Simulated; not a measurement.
# Sr: a trial structure relaxed, part 2 of 3

The task: take a trial cell of Sr to zero force and stress.

DFT PBE, scalar-relativistic, plane waves, PAW.

## (3) Relaxation on the finer mesh

Contents of input.yaml:

```yaml
crystal:
  lattice:
    - [6.23597473, 0.0, 0.0]
    - [0.0, 6.23597473, 0.0]
    - [0.0, 0.0, 15.77841933]
  atoms:
    - { symbol: Sr, position: [0.0, 0.5, 0.38135694] }
    - { symbol: Sr, position: [0.5, 0.0, 0.11864306] }
    - { symbol: Sr, position: [0.0, 0.5, 0.61864306] }
    - { symbol: Sr, position: [0.5, 0.0, 0.88135694] }
    - { symbol: Sr, position: [0.0, 0.0, 0.75] }
    - { symbol: Sr, position: [0.0, 0.0, 0.25] }
basis:
  ecutwfc: 420
kpoints:
  mp_grid: { grid: [6, 6, 4] }
hamiltonian:
  xc: pbe
scf:
  occupations: { method: gaussian, width: 0.1 }
output:
  forces: true
  stress: true
  eigenvalues: true
relax:
  adjacent_minimum: "off"
  f_tol: 0.01
  max_steps: 80
  cell: { stress_tol: 0.05 }
```

Run with:

```sh
> dft run input.yaml --threads 1 --pin off --max-ram 2560MiB --backend cpu --events-out ev --progress --plain --runs-dir out
```

The program printed:

```text
Warning: RAYON_NUM_THREADS=1 ignored (pool sized by the plan → 1); use --threads N
Engine: dft, aarch64-unknown-linux-gnu
Pseudopotentials: kind: paw
Pseudopotential: Sr, paw, valence charge 10, recommended cutoff 420 eV (normal), Sr.paw
Functional definition: PBE
  parameter kappa = 0.804
  parameter beta = 0.06672455060314922
  exchange = pbe_x(kappa = kappa, mu = beta*pi^2/3)
  correlation = pbe_c(beta = beta)
Crystal: 6 atoms, lattice volume = 613.581 Å³
Basis set: ecut = 420 eV, 12025 PW (Γ), exchange–correlation on 90×90×216 points (8 copies of the dense FFT grid, shifted against one another)
Bands: 36, of which v1, the nominal top of the filled ones, is band 30 counted from 1 (29 counted from 0)
Symmetry: 16 space group operations
Space group: P42/mmc (ITA 131), of the structure as read, at distance tolerance 8.5e-5 Å
k-points: 30 of 144
Non-local potential: Sr, projectors of the file, l = 0: 3, l = 1: 2, l = 2: 2
PAW form: soft (Blöchl's): semilocal exchange-correlation on the pseudo side does not see the compensation charge
PAW one-centre angular grid: Sr, 110 points (default); XC on 64 Gauss nodes
Initial density: superposition of atomic densities (neutral atoms: chi_scale 0, normalization atom), corrected by the library's trained network
Initial wavefunctions: pseudopotential atomic-orbital guess
Functional: x = pbe(κ = 0.804, μ = 0.2195149727645171), c = pbe(β = 0.06672455060314922)
SCF iter   1: F=—  HF=-21258.381761 eV  |F-HF|=—  |Δ(HF+E_count)|=         —  Δρ=3.62e-3  dr2=4.67e-1  ethr=1.77e-3  ⟨swp⟩=14.4  Hψ=15585  notcnv=0
automatic band count: the SCF goes on with 42 bands, as 36 were too few: the levels above may hold too much charge
preconditioner: auto → LDOS  [metal: Δε(μ)=0.001 eV  Ē_g=1.718 eV  σ=0.100 eV  W_gap=0.01  n_scr=56 (ndim 8)  ℏωp=5.2 eV  f_vac=0.131  D(μ)=12.67/eV (n_scr^D=72)  β→1.0]
SCF iter   2: F=—  HF=-21258.314912 eV  |F-HF|=—  |Δ(HF+E_count)|=   6.68e-2  Δρ=1.51e-3  dr2=6.99e-2  ethr=7.78e-4  ⟨swp⟩=3.4  Hψ=2079  notcnv=0  defer=51
SCF iter   3: F=—  HF=-21258.322998 eV  |F-HF|=—  |Δ(HF+E_count)|=   8.09e-3  Δρ=5.88e-4  dr2=4.52e-3  ethr=1.16e-4  ⟨swp⟩=2.0  Hψ=1400  notcnv=0  defer=51
SCF iter   4: F=—  HF=-21258.325971 eV  |F-HF|=—  |Δ(HF+E_count)|=   2.97e-3  Δρ=2.20e-4  dr2=9.55e-4  ethr=7.53e-6  ⟨swp⟩=3.9  Hψ=2370  notcnv=0  defer=51
SCF iter   5: F=—  HF=-21258.326482 eV  |F-HF|=—  |Δ(HF+E_count)|=   5.12e-4  Δρ=1.00e-4  dr2=1.42e-4  ethr=1.59e-6  ⟨swp⟩=2.4  Hψ=2167  notcnv=0  defer=51
SCF iter   6: F=—  HF=-21258.326496 eV  |F-HF|=—  |Δ(HF+E_count)|=   1.38e-5  Δρ=5.07e-5  dr2=3.91e-5  ethr=2.37e-7  ⟨swp⟩=2.0  Hψ=1987  notcnv=0  defer=51
SCF iter   7: F=—  HF=-21258.326532 eV  |F-HF|=—  |Δ(HF+E_count)|=   3.63e-5  Δρ=1.57e-5  dr2=3.54e-6  ethr=6.51e-8  ⟨swp⟩=3.3  Hψ=2465  notcnv=0  defer=50
SCF iter   8: F=—  HF=-21258.326533 eV  |F-HF|=—  |Δ(HF+E_count)|=   3.50e-7  Δρ=4.93e-6  dr2=2.04e-7  ethr=5.89e-9  ⟨swp⟩=3.0  Hψ=2383  notcnv=0  defer=50
SCF iter   9: F=-21258.326533 eV  HF=-21258.326533 eV  |F-HF|=3.06e-9  |Δ(HF+E_count)|=   1.62e-7  Δρ=1.67e-6  dr2=3.27e-8  ethr=1.67e-10  ⟨swp⟩=19.3  Hψ=7192  notcnv=0
SCF 1 converged in 9 iterations: F = -21258.326533 eV  dr2 = 3.27e-8
relax step   1: F+E_penalty+E_count = -21258.32653290 eV  Δ(F+E_penalty+E_count) = +0.000e0 eV  max|allowed force component| = 4.038e-2 eV/Å  Δτ_max = 0.0000 Å  P = +0.856 GPa  Ω = 613.581 Å³  (9 SCF iters, dr2 threshold 1.00e-7 eV, accepted)
Crystal: 6 atoms, lattice volume = 640.914 Å³
Basis set: ecut = 420 eV, 12515 PW (Γ), exchange–correlation on 90×90×216 points (8 copies of the dense FFT grid, shifted against one another)
Bands: 42, of which v1, the nominal top of the filled ones, is band 30 counted from 1 (29 counted from 0)
Initial density: handed on by an earlier stage of this run
Initial wavefunctions: those handed on with the density
iter 1 solved again at ethr=8.68e-6 eV; its pass at ethr=3.10e-3 eV (dr2=5.21e-3 eV) is discarded
SCF iter   1: F=—  HF=-21258.579891 eV  |F-HF|=—  |Δ(HF+E_count)|=         —  Δρ=6.32e-4  dr2=5.30e-3  ethr=8.68e-6  ⟨swp⟩=5.0  Hψ=9133  notcnv=0
preconditioner: auto → LDOS  [metal: Δε(μ)=0.002 eV  Ē_g=1.682 eV  σ=0.100 eV  W_gap=0.01  n_scr=72 (ndim 8)  ℏωp=5.1 eV  f_vac=0.067  D(μ)=13.93/eV (n_scr^D=74)  β→1.0]
SCF iter   2: F=—  HF=-21258.580517 eV  |F-HF|=—  |Δ(HF+E_count)|=   6.26e-4  Δρ=2.41e-4  dr2=7.91e-4  ethr=8.68e-6  ⟨swp⟩=2.1  Hψ=1491  notcnv=0
SCF iter   3: F=—  HF=-21258.580868 eV  |F-HF|=—  |Δ(HF+E_count)|=   3.51e-4  Δρ=1.52e-4  dr2=3.17e-4  ethr=1.32e-6  ⟨swp⟩=2.0  Hψ=1995  notcnv=0
SCF iter   4: F=—  HF=-21258.580889 eV  |F-HF|=—  |Δ(HF+E_count)|=   2.14e-5  Δρ=4.32e-5  dr2=2.89e-5  ethr=5.29e-7  ⟨swp⟩=2.2  Hψ=1955  notcnv=0
SCF iter   5: F=—  HF=-21258.580902 eV  |F-HF|=—  |Δ(HF+E_count)|=   1.28e-5  Δρ=1.14e-5  dr2=2.90e-6  ethr=4.82e-8  ⟨swp⟩=2.8  Hψ=2436  notcnv=0
SCF iter   6: F=-21258.580904 eV  HF=-21258.580904 eV  |F-HF|=2.20e-8  |Δ(HF+E_count)|=   1.94e-6  Δρ=3.86e-6  dr2=2.59e-7  ethr=1.00e-9  ⟨swp⟩=12.6  Hψ=6556  notcnv=0
SCF 2 converged in 6 iterations: F = -21258.580904 eV  dr2 = 2.59e-7
relax step   2: F+E_penalty+E_count = -21258.58090400 eV  Δ(F+E_penalty+E_count) = -2.544e-1 eV  max|allowed force component| = 3.862e-2 eV/Å  Δτ_max = 0.0250 Å  P = +0.632 GPa  Ω = 640.914 Å³  energy of the carried Pulay correction = -1.317e-4 eV  (6 SCF iters, dr2 threshold 6.00e-7 eV, accepted)
Crystal: 6 atoms, lattice volume = 672.592 Å³
Basis set: ecut = 420 eV, 13197 PW (Γ), exchange–correlation on 90×90×216 points (8 copies of the dense FFT grid, shifted against one another)
iter 1 solved again at ethr=2.97e-5 eV; its pass at ethr=3.10e-3 eV (dr2=1.78e-2 eV) is discarded
SCF iter   1: F=—  HF=-21258.840166 eV  |F-HF|=—  |Δ(HF+E_count)|=         —  Δρ=8.88e-4  dr2=1.75e-2  ethr=2.97e-5  ⟨swp⟩=4.1  Hψ=9158  notcnv=0
preconditioner: auto → LDOS  [metal: Δε(μ)=0.008 eV  Ē_g=1.677 eV  σ=0.100 eV  W_gap=0.05  n_scr=72 (ndim 8)  ℏωp=5.0 eV  f_vac=0.069  D(μ)=14.20/eV (n_scr^D=74)  β→1.0]
SCF iter   2: F=—  HF=-21258.839965 eV  |F-HF|=—  |Δ(HF+E_count)|=   2.01e-4  Δρ=3.34e-4  dr2=1.83e-3  ethr=2.91e-5  ⟨swp⟩=1.9  Hψ=1376  notcnv=0
SCF iter   3: F=—  HF=-21258.840626 eV  |F-HF|=—  |Δ(HF+E_count)|=   6.61e-4  Δρ=1.77e-4  dr2=3.99e-4  ethr=3.06e-6  ⟨swp⟩=2.5  Hψ=2101  notcnv=0
SCF iter   4: F=—  HF=-21258.840728 eV  |F-HF|=—  |Δ(HF+E_count)|=   1.02e-4  Δρ=8.88e-5  dr2=1.17e-4  ethr=6.66e-7  ⟨swp⟩=2.1  Hψ=1995  notcnv=0
SCF iter   5: F=—  HF=-21258.840723 eV  |F-HF|=—  |Δ(HF+E_count)|=   5.17e-6  Δρ=1.84e-5  dr2=6.17e-6  ethr=1.95e-7  ⟨swp⟩=2.1  Hψ=2038  notcnv=0
SCF iter   6: F=-21258.840727 eV  HF=-21258.840727 eV  |F-HF|=1.95e-7  |Δ(HF+E_count)|=   4.14e-6  Δρ=4.56e-6  dr2=2.88e-7  ethr=1.00e-9  ⟨swp⟩=11.3  Hψ=7611  notcnv=0
SCF 3 converged in 6 iterations: F = -21258.840727 eV  dr2 = 2.88e-7
relax step   3: F+E_penalty+E_count = -21258.84072702 eV  Δ(F+E_penalty+E_count) = -2.598e-1 eV  max|allowed force component| = 4.448e-2 eV/Å  Δτ_max = 0.0734 Å  P = +0.404 GPa  Ω = 672.592 Å³  energy of the carried Pulay correction = -2.773e-4 eV  (6 SCF iters, dr2 threshold 6.00e-7 eV, accepted)
[... from here on, the SCF cycles and remarks between the steps are left out ...]
relax step   4: F+E_penalty+E_count = -21259.06093370 eV  Δ(F+E_penalty+E_count) = -2.202e-1 eV  max|allowed force component| = 1.399e-1 eV/Å  Δτ_max = 0.0091 Å  P = +0.211 GPa  Ω = 694.755 Å³  energy of the carried Pulay correction = -3.750e-4 eV  (6 SCF iters, dr2 threshold 6.00e-7 eV, accepted)
relax step   5: F+E_penalty+E_count = -21259.29951083 eV  Δ(F+E_penalty+E_count) = -2.386e-1 eV  max|allowed force component| = 5.595e-2 eV/Å  Δτ_max = 0.1093 Å  P = -0.026 GPa  Ω = 707.478 Å³  energy of the carried Pulay correction = -4.297e-4 eV  (6 SCF iters, dr2 threshold 6.00e-7 eV, accepted)
relax step   6: F+E_penalty+E_count = -21259.61281182 eV  Δ(F+E_penalty+E_count) = -3.133e-1 eV  max|allowed force component| = 9.139e-2 eV/Å  Δτ_max = 0.0653 Å  P = -0.266 GPa  Ω = 692.686 Å³  energy of the carried Pulay correction = -3.660e-4 eV  (6 SCF iters, dr2 threshold 6.00e-7 eV, accepted)
relax step   7: F+E_penalty+E_count = -21260.01043867 eV  Δ(F+E_penalty+E_count) = -3.976e-1 eV  max|allowed force component| = 4.216e-3 eV/Å  Δτ_max = 0.0231 Å  P = -0.524 GPa  Ω = 669.075 Å³  energy of the carried Pulay correction = -2.615e-4 eV  (6 SCF iters, dr2 threshold 6.00e-7 eV, accepted)
relax step   8: F+E_penalty+E_count = -21260.55422566 eV  Δ(F+E_penalty+E_count) = -5.438e-1 eV  max|allowed force component| = 4.101e-2 eV/Å  Δτ_max = 0.0584 Å  P = -0.863 GPa  Ω = 629.950 Å³  energy of the carried Pulay correction = -7.955e-5 eV  (6 SCF iters, dr2 threshold 6.00e-7 eV, accepted)
relax step   9: F+E_penalty+E_count = -21261.24571033 eV  Δ(F+E_penalty+E_count) = -6.915e-1 eV  max|allowed force component| = 6.163e-2 eV/Å  Δτ_max = 0.0460 Å  P = -1.166 GPa  Ω = 577.386 Å³  energy of the carried Pulay correction = +1.837e-4 eV  (7 SCF iters, dr2 threshold 6.00e-7 eV, accepted)
relax step  10: F+E_penalty+E_count = -21261.97045604 eV  Δ(F+E_penalty+E_count) = -7.247e-1 eV  max|allowed force component| = 4.981e-2 eV/Å  Δτ_max = 0.0279 Å  P = -1.375 GPa  Ω = 522.060 Å³  energy of the carried Pulay correction = +4.871e-4 eV  (6 SCF iters, dr2 threshold 6.00e-7 eV, accepted)
relax step  11: F+E_penalty+E_count = -21262.66991840 eV  Δ(F+E_penalty+E_count) = -6.995e-1 eV  max|allowed force component| = 4.637e-2 eV/Å  Δτ_max = 0.0291 Å  P = -1.523 GPa  Ω = 466.773 Å³  energy of the carried Pulay correction = +8.216e-4 eV  (6 SCF iters, dr2 threshold 6.00e-7 eV, accepted)
relax step  12: F+E_penalty+E_count = -21263.28024044 eV  Δ(F+E_penalty+E_count) = -6.103e-1 eV  max|allowed force component| = 2.840e-2 eV/Å  Δτ_max = 0.0017 Å  P = -1.136 GPa  Ω = 404.364 Å³  energy of the carried Pulay correction = +1.243e-3 eV  (6 SCF iters, dr2 threshold 6.00e-7 eV, accepted)
relax step  13: F+E_penalty+E_count = -21263.55118426 eV  Δ(F+E_penalty+E_count) = -2.709e-1 eV  max|allowed force component| = 3.560e-2 eV/Å  Δτ_max = 0.0298 Å  P = -0.262 GPa  Ω = 343.864 Å³  energy of the carried Pulay correction = +1.703e-3 eV  (6 SCF iters, dr2 threshold 6.00e-7 eV, accepted)
relax step  14: F+E_penalty+E_count = -21263.54399469 eV  Δ(F+E_penalty+E_count) = +7.190e-3 eV  max|allowed force component| = 1.215e-1 eV/Å  Δτ_max = 0.0193 Å  P = +0.263 GPa  Ω = 332.304 Å³  energy of the carried Pulay correction = +1.797e-3 eV  (5 SCF iters, dr2 threshold 6.00e-7 eV, rejected (line search))
relax step  15: F+E_penalty+E_count = -21263.56340770 eV  Δ(F+E_penalty+E_count) = -1.222e-2 eV  max|allowed force component| = 5.860e-2 eV/Å  Δτ_max = 0.0296 Å  P = -0.044 GPa  Ω = 336.773 Å³  energy of the carried Pulay correction = +1.761e-3 eV  (9 SCF iters, accepted)
relax step  16: F+E_penalty+E_count = -21263.56384851 eV  Δ(F+E_penalty+E_count) = -4.408e-4 eV  max|allowed force component| = 4.473e-2 eV/Å  Δτ_max = 0.0280 Å  P = +0.092 GPa  Ω = 334.287 Å³  energy of the carried Pulay correction = +1.781e-3 eV  (6 SCF iters, dr2 threshold 2.15e-7 eV, accepted)
relax step  17: F+E_penalty+E_count = -21263.56611818 eV  Δ(F+E_penalty+E_count) = -2.270e-3 eV  max|allowed force component| = 8.695e-4 eV/Å  Δτ_max = 0.0117 Å  P = -0.005 GPa  Ω = 336.403 Å³  energy of the carried Pulay correction = +1.764e-3 eV  (6 SCF iters, dr2 threshold 1.25e-7 eV, accepted)
relax step  18: F+E_penalty+E_count = -21263.61944225 eV  Δ(F+E_penalty+E_count) = -5.332e-2 eV  max|allowed force component| = 2.100e-3 eV/Å  Δτ_max = 0.0000 Å  P = +0.185 GPa  Ω = 336.403 Å³  stress off target by 5.45e-1 GPa  SCF on the basis re-selected at this cell (its energy is not comparable with the rows above)  (7 SCF iters)
relax step  19: F+E_penalty+E_count = -21263.62746748 eV  Δ(F+E_penalty+E_count) = -8.025e-3 eV  max|allowed force component| = 2.368e-3 eV/Å  Δτ_max = 0.0005 Å  P = +0.051 GPa  Ω = 340.702 Å³  energy of the carried Pulay correction = -5.385e-5 eV  (4 SCF iters, dr2 threshold 6.00e-7 eV, accepted)
relax step  20: F+E_penalty+E_count = -21263.62798114 eV  Δ(F+E_penalty+E_count) = -5.137e-4 eV  max|allowed force component| = 8.932e-4 eV/Å  Δτ_max = 0.0006 Å  P = +0.005 GPa  Ω = 342.348 Å³  energy of the carried Pulay correction = -7.402e-5 eV  (5 SCF iters, dr2 threshold 4.14e-8 eV, accepted)
iter 1 solved again at ethr=5.53e-7 eV; its pass at ethr=3.10e-3 eV (dr2=3.32e-4 eV) is discarded
SCF iter   1: F=—  HF=-21263.627840 eV  |F-HF|=—  |Δ(HF+E_count)|=         —  Δρ=7.79e-6  dr2=3.92e-8  ethr=5.53e-7  ⟨swp⟩=4.2  Hψ=11933  notcnv=0
eigensolver tolerance schedule: the retry pair's looser diagonalisation over-reported the residual by 8466.53 of it (diagonalisation noise at an unbounded share of the residual, at the tolerance the schedule requests for it); recorded, not acted on — ethr = c·dr2/N_el stays at c = 1.0e-1
preconditioner: auto → Kerker (q_TF=auto, 2.041 Å⁻¹)  [metal: Δε(μ)=0.013 eV  Ē_g=2.200 eV  σ=0.100 eV  W_gap=0.07  n_scr=50 (ndim 8)  ℏωp=7.0 eV  f_vac=0.000  D(μ)=8.35/eV (n_scr^D=50)]
SCF iter   2: F=—  HF=-21263.628061 eV  |F-HF|=—  |Δ(HF+E_count)|=   2.21e-4  Δρ=4.02e-6  dr2=8.95e-9  ethr=6.53e-11  ⟨swp⟩=4.0  Hψ=3218  notcnv=0
SCF iter   3: F=—  HF=-21263.628061 eV  |F-HF|=—  |Δ(HF+E_count)|=   2.42e-8  Δρ=1.70e-6  dr2=2.38e-9  ethr=1.49e-11  ⟨swp⟩=2.3  Hψ=1925  notcnv=0
SCF iter   4: F=—  HF=-21263.628061 eV  |F-HF|=—  |Δ(HF+E_count)|=   4.81e-9  Δρ=1.27e-7  dr2=1.67e-10  ethr=3.97e-12  ⟨swp⟩=2.2  Hψ=1921  notcnv=0
SCF iter   5: F=-21263.628061 eV  HF=-21263.628061 eV  |F-HF|=0.00e0  |Δ(HF+E_count)|=  5.09e-11  Δρ=2.88e-8  dr2=6.11e-12  ethr=1.00e-12  ⟨swp⟩=10.9  Hψ=5495  notcnv=0
SCF 21 converged in 5 iterations: F = -21263.628061 eV  dr2 = 6.11e-12
relax step  21: F+E_penalty+E_count = -21263.62806093 eV  Δ(F+E_penalty+E_count) = -7.979e-5 eV  max|allowed force component| = 8.942e-4 eV/Å  Δτ_max = 0.0000 Å  P = +0.005 GPa  Ω = 342.348 Å³  stress off target by 1.68e-2 GPa  SCF on the basis re-selected at this cell (its energy is not comparable with the rows above)  (5 SCF iters)
basis re-selected at this cell: Δ(F+E_penalty+E_count) = -7.979e-5 eV, ΔP = +0.000 GPa vs the last step (what re-selecting the basis moved, of the pressure what is left beyond the Pulay correction that the steps carried, after the strain that the cell walked since its last selection, with what the two solves' SCF thresholds leave and, on support functions, any second-order correction that the steps lacked; it is no measure of the basis error at this ecutwfc). This SCF's stress stands 1.68e-2 GPa from its target on what of the cell is left free (relax.cell.stress_tol is 5.00e-2 GPa) and its largest allowed force component is 8.94e-4 eV/Å (relax.f_tol is 1.00e-2 eV/Å): within both
SCF converged after 5 iterations
Free energy (F): -21263.628061 eV
Harris-Foulkes:  -21263.628061 eV  (|F-HF|=0.00e0)
Internal energy: -21263.586332 eV  (E = F + TS)
E sigma→0 (E₀):  -21263.607197 eV
Entropy (-TS):   -0.041729 eV (-6.955 meV/atom)
Fermi energy:    4.625720 eV
--- Per-component energies (eV) ---
  E_band       = -845.731169
  E_kinetic    = 1448.652692
  E_local      = -4766.433310  (includes V_loc(G=0)·N_el)
  E_nonlocal   = 1216.510955
  E_hartree    = 1227.302395
  E_xc         = -1026.946173
  E_vxc        = -954.958300  (∫ρ·V_xc dr)
  E_paw        = -16168.223435  (= ΣΔE_a)
  E_vpaw       = -244.107923  (= ΣTr[D̂ρ^β])
  E_aug_tail   = -0.000007  (compensation charges beyond the density's cutoff)
  E_ewald      = -3194.449449
  E_smearing   = -0.041729  (= −TS)
  E_closure    = -0.000000  (closes the sum)
  Σ components = -21263.628061   (vs F -21263.628061, Δ=0.00e0)
--- Forces (eV/Å), atoms counted from 1 ---
  atom   1  Sr     0.00000000     0.00000000    -0.00089417
  atom   2  Sr     0.00000000     0.00000000     0.00089417
  atom   3  Sr    -0.00000000     0.00000000     0.00089417
  atom   4  Sr    -0.00000000     0.00000000    -0.00089417
  atom   5  Sr     0.00000000     0.00000000    -0.00000000
  atom   6  Sr    -0.00000000     0.00000000     0.00000000
  max |Σ_I F_I| component: 6.94e-18 eV/Å
--- Stress (GPa, compression-positive) ---
       -0.001214      -0.000000       0.000000
       -0.000000      -0.001214       0.000000
        0.000000       0.000000       0.016826
  P = ⅓ Tr σ = 0.0048 GPa (0.048 kbar)
--- Band table (eV; the first three rows and the last of 30) ---
  k-point 0: bands = ["-32.0911", "-32.0908", "-32.0828", "-32.0825", "-31.9520", "-31.9520", "-14.1806", "-14.1530", "-14.0750", "-14.0216", "-13.9707", "-13.9707", "-13.9593", "-13.9593", "-13.9572", "-13.9572", "-13.9456", "-13.9456", "-13.9204", "-13.8947", "-13.8292", "-13.8292", "-13.8291", "-13.8291", "1.2557", "1.5988", "1.6977", "2.6059", "2.7337", "3.6108", "4.6479", "5.1188", "5.3672", "5.3744", "5.5653", "5.5931", "5.6989", "5.8756", "6.0080", "6.1474", "6.2501", "6.4733"]
  k-point 1: bands = ["-32.0910", "-32.0909", "-32.0827", "-32.0825", "-31.9520", "-31.9520", "-14.1776", "-14.1586", "-14.0663", "-14.0295", "-13.9707", "-13.9707", "-13.9593", "-13.9593", "-13.9571", "-13.9571", "-13.9456", "-13.9456", "-13.9156", "-13.8977", "-13.8292", "-13.8292", "-13.8291", "-13.8291", "1.2806", "1.4743", "1.8626", "2.3705", "2.9782", "3.5067", "4.7319", "5.0583", "5.3708", "5.3760", "5.5553", "5.5704", "5.7357", "5.8529", "6.0320", "6.1294", "6.2902", "6.4458"]
  k-point 2: bands = ["-32.0909", "-32.0909", "-32.0826", "-32.0826", "-31.9520", "-31.9520", "-14.1692", "-14.1692", "-14.0476", "-14.0476", "-13.9707", "-13.9707", "-13.9594", "-13.9594", "-13.9570", "-13.9570", "-13.9456", "-13.9456", "-13.9058", "-13.9058", "-13.8291", "-13.8291", "-13.8291", "-13.8291", "1.3546", "1.3546", "2.1022", "2.1022", "3.2664", "3.2664", "4.9052", "4.9052", "5.3762", "5.3762", "5.5494", "5.5494", "5.7989", "5.7989", "6.0835", "6.0835", "6.3739", "6.3739"]
  k-point 29: bands = ["-32.0639", "-32.0639", "-32.0559", "-32.0559", "-31.9252", "-31.9252", "-14.1749", "-14.1749", "-14.1575", "-14.1575", "-14.1530", "-14.1530", "-14.1374", "-14.1374", "-14.1140", "-14.1140", "-14.0458", "-14.0458", "-14.0144", "-14.0144", "-13.9604", "-13.9604", "-13.8916", "-13.8916", "4.4170", "4.4170", "4.5240", "4.5240", "4.8050", "4.8050", "5.2423", "5.2423", "5.4303", "5.4303", "5.7375", "5.7375", "5.8944", "5.8944", "5.9319", "5.9319", "6.8947", "6.8947"]
--- Relaxed structure (19 steps of the walk, 18 accepted, 2 SCFs on fresh bases) ---
  F+E_penalty+E_count = -21263.62806093 eV   max|allowed force component| = 8.942e-4 eV/Å   (the final SCF, on the basis selected at the relaxed cell)
  cell:  # Å, volume = 342.3480 Å³
    - [3.933639742499783, -1.2013596160851814e-33, 0.0]
    - [-9.893549779525023e-34, 3.933639742499783, 0.0]
    - [0.0, 0.0, 22.124760551398026]
  atoms:
    - { symbol: Sr, position: [-3.170982376564653e-35, 0.4999999999999999, 0.41240198887757035] }
    - { symbol: Sr, position: [0.4999999999999999, 1.4273379238703807e-35, 0.08759801112242949] }
    - { symbol: Sr, position: [-3.2486452429981725e-35, 0.4999999999999999, 0.5875980111224295] }
    - { symbol: Sr, position: [0.4999999999999999, 2.0591969731061868e-35, 0.9124019888775703] }
    - { symbol: Sr, position: [-5.227917324434913e-35, 1.2893543844787916e-36, 0.7499999999999999] }
    - { symbol: Sr, position: [-1.3473753317803365e-34, -5.788522578738994e-35, 0.24999999999999997] }
```

Wall time 17 min (1 thread of Arm Neoverse V1, shared host); peak memory 0.94 GiB.

Relaxation path:

```csv
step,E - E(step 1) (eV/cell),largest force component (eV/Å),pressure (GPa),volume (Å³)
1,0.0000,0.0404,0.86,613.58
2,-0.2544,0.0386,0.63,640.91
3,-0.5142,0.0445,0.40,672.59
4,-0.7344,0.1399,0.21,694.75
5,-0.9730,0.0559,-0.03,707.48
6,-1.2863,0.0914,-0.27,692.69
7,-1.6839,0.0042,-0.52,669.08
8,-2.2277,0.0410,-0.86,629.95
9,-2.9192,0.0616,-1.17,577.39
10,-3.6439,0.0498,-1.38,522.06
11,-4.3434,0.0464,-1.52,466.77
12,-4.9537,0.0284,-1.14,404.36
13,-5.2247,0.0356,-0.26,343.86
14,-5.2175,0.1215,0.26,332.30
15,-5.2369,0.0586,-0.04,336.77
16,-5.2373,0.0447,0.09,334.29
17,-5.2396,0.0009,-0.01,336.40
18,-5.2929,0.0021,0.19,336.40
19,-5.3009,0.0024,0.05,340.70
20,-5.3014,0.0009,0.00,342.35
21,-5.3015,0.0009,0.00,342.35
```

Step 1 is the start. Steps 18, 21 each repeat the geometry before them on a plane-wave basis chosen anew, so the energy can jump there without any move. Step 14 was tried and not accepted.

|  | before | after | change |
| --- | --- | --- | --- |
| a (Å) | 6.236 | 3.934 | -36.9 % |
| b (Å) | 6.236 | 3.934 | -36.9 % |
| c (Å) | 15.778 | 22.125 | +40.2 % |
| volume (Å³/atom) | 102.26 | 57.06 | -44.2 % |
| shortest distance (Å) | 3.744 | 3.876 | +3.5 % |
| space group (0.01 Å) | P4_2/mmc | P4_2/mmc | same |

The run keeps the 16 symmetry operations of the start, so it could not have lowered the symmetry.

[end of part 2 of 3]
